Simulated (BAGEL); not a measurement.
# Si2NH6F (SMILES F[SiH2]N[SiH3]) at HF/3-21G (density fitting with qzvpp-jkfit)

Aim: the vertical singlet–triplet gap of Si2NH6F at HF/3-21G (density fitting with qzvpp-jkfit), from 2 runs. 

The calculation is run with BAGEL 1.2.2.

1 further run of the same task is left out (set aside as unsound or not needed).

## (1) Starting point

The species is Si2NH6F (10 atoms), meant as a singlet with charge 0. SMILES: `F[SiH2]N[SiH3]`. The coordinates come from a PBE0-D4/def2-TZVP relaxation. This is one conformer, not always the lowest.

Bond lengths: F1–Si2 1.602 Å, Si2–N3 1.706 Å, N3–Si4 1.733 Å, Si2–H5 1.480 Å, Si2–H6 1.478 Å, N3–H7 1.011 Å, Si4–H8 1.487 Å, Si4–H9 1.487 Å, Si4–H10 1.483 Å. Some angles: F1–Si2–N3 112.6°, Si2–N3–Si4 128.2°, F1–Si2–H5 106.0°, F1–Si2–H6 106.5°, N3–Si2–H5 109.3°, N3–Si2–H6 108.9°, Si2–N3–H7 115.6°, Si4–N3–H7 115.9°, N3–Si4–H8 110.9°, N3–Si4–H9 112.0°.

## (2) A single-point energy at HF/3-21G (density fitting with qzvpp-jkfit)

The input, input.json:

```json
{ "bagel" : [

{
  "title" : "molecule",
  "basis" : "3-21g",
  "df_basis" : "qzvpp-jkfit",
  "angstrom" : true,
  "geometry" : [
    { "atom" : "F", "xyz" : [      -1.561500,       0.994300,      -1.776700 ] },
    { "atom" : "Si", "xyz" : [      -0.375000,       1.301800,      -0.745900 ] },
    { "atom" : "N", "xyz" : [       0.514800,      -0.094800,      -0.335900 ] },
    { "atom" : "Si", "xyz" : [       0.194800,      -1.236100,       0.928700 ] },
    { "atom" : "H", "xyz" : [       0.517200,       2.267200,      -1.426700 ] },
    { "atom" : "H", "xyz" : [      -1.010100,       1.839400,       0.475900 ] },
    { "atom" : "H", "xyz" : [       1.264300,      -0.336200,      -0.970000 ] },
    { "atom" : "H", "xyz" : [       1.391500,      -1.422100,       1.791600 ] },
    { "atom" : "H", "xyz" : [      -0.186300,      -2.569800,       0.392000 ] },
    { "atom" : "H", "xyz" : [      -0.924400,      -0.683300,       1.730300 ] }
  ]
},

{ "title" : "hf", "charge" : 0 },

{ "title" : "print", "file" : "orbitals.molden", "orbitals" : true }

]}
```

The run is started by

```bash
$ BAGEL_NUM_THREADS=1 BAGEL input.json > input.out
```

Output:

```text
* using 1 threads per process

  ===============================================================
  ===============================================================

  *** Geometry ***

  { "atom" : "F", "xyz" : [     -2.950807,      1.878955,     -3.357476 ] },
  { "atom" : "Si", "xyz" : [     -0.708647,      2.460045,     -1.409547 ] },
  { "atom" : "N", "xyz" : [      0.972831,     -0.179146,     -0.634759 ] },
  { "atom" : "Si", "xyz" : [      0.368119,     -2.335890,      1.754989 ] },
  { "atom" : "H", "xyz" : [      0.977366,      4.284387,     -2.696072 ] },
  { "atom" : "H", "xyz" : [     -1.908812,      3.475962,      0.899321 ] },
  { "atom" : "H", "xyz" : [      2.389181,     -0.635326,     -1.833034 ] },
  { "atom" : "H", "xyz" : [      2.629554,     -2.687380,      3.385633 ] },
  { "atom" : "H", "xyz" : [     -0.352056,     -4.856218,      0.740773 ] },
  { "atom" : "H", "xyz" : [     -1.746863,     -1.291250,      3.269793 ] },

  Number of auxiliary basis functions:      518

  Since a DF basis is specified, we compute 2- and 3-index integrals:
    o Being stored without compression. Storage requirement is 0.013 GB

  Number of basis functions:       56
  Number of electrons      :       50

    * METHOD: MOLECULE                             0.22

  *** RHF ***

  === Nuclear Repulsion ===
   227.5472237080

      * DIIS with orbital gradients will be used.

  === RHF iteration (3-21g) ===
      0       -731.28020932          0.02428294           0.05
      1       -731.39129221          0.01357618           0.05
      2       -731.43113820          0.00105133           0.05
      3       -731.43167354          0.00014430           0.05
      4       -731.43168215          0.00006293           0.05
      5       -731.43168380          0.00001499           0.05
      6       -731.43168396          0.00000312           0.05
      7       -731.43168397          0.00000050           0.05
      8       -731.43168397          0.00000014           0.05
      9       -731.43168397          0.00000005           0.05
     10       -731.43168397          0.00000002           0.05
     11       -731.43168397          0.00000000           0.05
    * SCF iteration converged.

    * Permanent dipole moment:
           (   -0.768717,     0.099896,    -0.252274) a.u.

    * METHOD: HF                                   0.72

    * METHOD: PRINT                                0.01

  ===============================================================
```

Wall time 1.1 s (1 thread of Arm Neoverse V1, shared host); peak memory 0.094 GiB.

## (3) The triplet, same level

The input, calc.json:

```json
{ "bagel" : [

{
  "title" : "molecule",
  "basis" : "3-21g",
  "df_basis" : "qzvpp-jkfit",
  "angstrom" : true,
  "geometry" : [
    { "atom" : "F", "xyz" : [      -1.561500,       0.994300,      -1.776700 ] },
    { "atom" : "Si", "xyz" : [      -0.375000,       1.301800,      -0.745900 ] },
    { "atom" : "N", "xyz" : [       0.514800,      -0.094800,      -0.335900 ] },
    { "atom" : "Si", "xyz" : [       0.194800,      -1.236100,       0.928700 ] },
    { "atom" : "H", "xyz" : [       0.517200,       2.267200,      -1.426700 ] },
    { "atom" : "H", "xyz" : [      -1.010100,       1.839400,       0.475900 ] },
    { "atom" : "H", "xyz" : [       1.264300,      -0.336200,      -0.970000 ] },
    { "atom" : "H", "xyz" : [       1.391500,      -1.422100,       1.791600 ] },
    { "atom" : "H", "xyz" : [      -0.186300,      -2.569800,       0.392000 ] },
    { "atom" : "H", "xyz" : [      -0.924400,      -0.683300,       1.730300 ] }
  ]
},

{ "title" : "uhf", "nopen" : 2 },

{ "title" : "print", "file" : "orbitals.molden", "orbitals" : true }

]}
```

The run is started by

```bash
$ BAGEL_NUM_THREADS=1 BAGEL calc.json > calc.out
```

Output:

```text
* using 1 threads per process

  ===============================================================
  ===============================================================

  *** Geometry ***

  { "atom" : "F", "xyz" : [     -2.950807,      1.878955,     -3.357476 ] },
  { "atom" : "Si", "xyz" : [     -0.708647,      2.460045,     -1.409547 ] },
  { "atom" : "N", "xyz" : [      0.972831,     -0.179146,     -0.634759 ] },
  { "atom" : "Si", "xyz" : [      0.368119,     -2.335890,      1.754989 ] },
  { "atom" : "H", "xyz" : [      0.977366,      4.284387,     -2.696072 ] },
  { "atom" : "H", "xyz" : [     -1.908812,      3.475962,      0.899321 ] },
  { "atom" : "H", "xyz" : [      2.389181,     -0.635326,     -1.833034 ] },
  { "atom" : "H", "xyz" : [      2.629554,     -2.687380,      3.385633 ] },
  { "atom" : "H", "xyz" : [     -0.352056,     -4.856218,      0.740773 ] },
  { "atom" : "H", "xyz" : [     -1.746863,     -1.291250,      3.269793 ] },

  Number of auxiliary basis functions:      518

  Since a DF basis is specified, we compute 2- and 3-index integrals:
    o Being stored without compression. Storage requirement is 0.013 GB

  Number of basis functions:       56
  Number of electrons      :       50

    * METHOD: MOLECULE                             0.22

  *** Open-shell HF ***

  === Nuclear Repulsion ===
   227.5472237080

      * DIIS with orbital gradients will be used.

  === UHF iteration (3-21g) ===
      0       -730.96007519          0.04510520           0.10
      1       -731.09334683          0.03041956           0.10
      2       -731.14475347          0.01814468           0.10
      3       -731.17060428          0.00358795           0.10
      4       -731.17823470          0.00183346           0.10
      5       -731.18001449          0.00075209           0.10
      6       -731.18061905          0.00029305           0.10
      7       -731.18087200          0.00014789           0.10
      8       -731.18094419          0.00007847           0.10
      9       -731.18095674          0.00002543           0.10
     10       -731.18095837          0.00001273           0.10
     11       -731.18095924          0.00000762           0.10
     12       -731.18095958          0.00000380           0.09
     13       -731.18095969          0.00000199           0.10
     14       -731.18095971          0.00000103           0.09
     15       -731.18095971          0.00000058           0.09
     16       -731.18095971          0.00000034           0.09
     17       -731.18095971          0.00000017           0.10
     18       -731.18095971          0.00000009           0.09
     19       -731.18095971          0.00000005           0.09
     20       -731.18095971          0.00000003           0.09
     21       -731.18095971          0.00000001           0.09
    * SCF iteration converged.

    * S^2 (UHF) is 2.0079

    * Permanent dipole moment:
           (   -0.794020,    -0.830581,     0.361921) a.u.

    * METHOD: UHF                                  2.27

    * METHOD: PRINT                                0.01

  ===============================================================
```

Wall time 2.6 s (1 thread of Arm Neoverse V1, shared host); peak memory 0.094 GiB.

## (4) Outcome

Level: HF/3-21G (density fitting with qzvpp-jkfit).

| quantity | value |
| --- | --- |
| singlet: total energy | -731.43168 Eh |
| singlet: dipole moment | 2.07 D |
| singlet: HOMO energy | -11.17 eV |
| singlet: LUMO energy | 4.30 eV |
| singlet: HOMO–LUMO gap | 15.47 eV |
| triplet: total energy | -731.18096 Eh |
| triplet: dipole moment | 3.06 D |
| triplet: ⟨S²⟩ | 2.008 |
| vertical energy of the triplet above the singlet | 6.823 eV |

What this shows: At this shape the triplet lies 6.82 eV (658 kJ/mol) above the singlet.
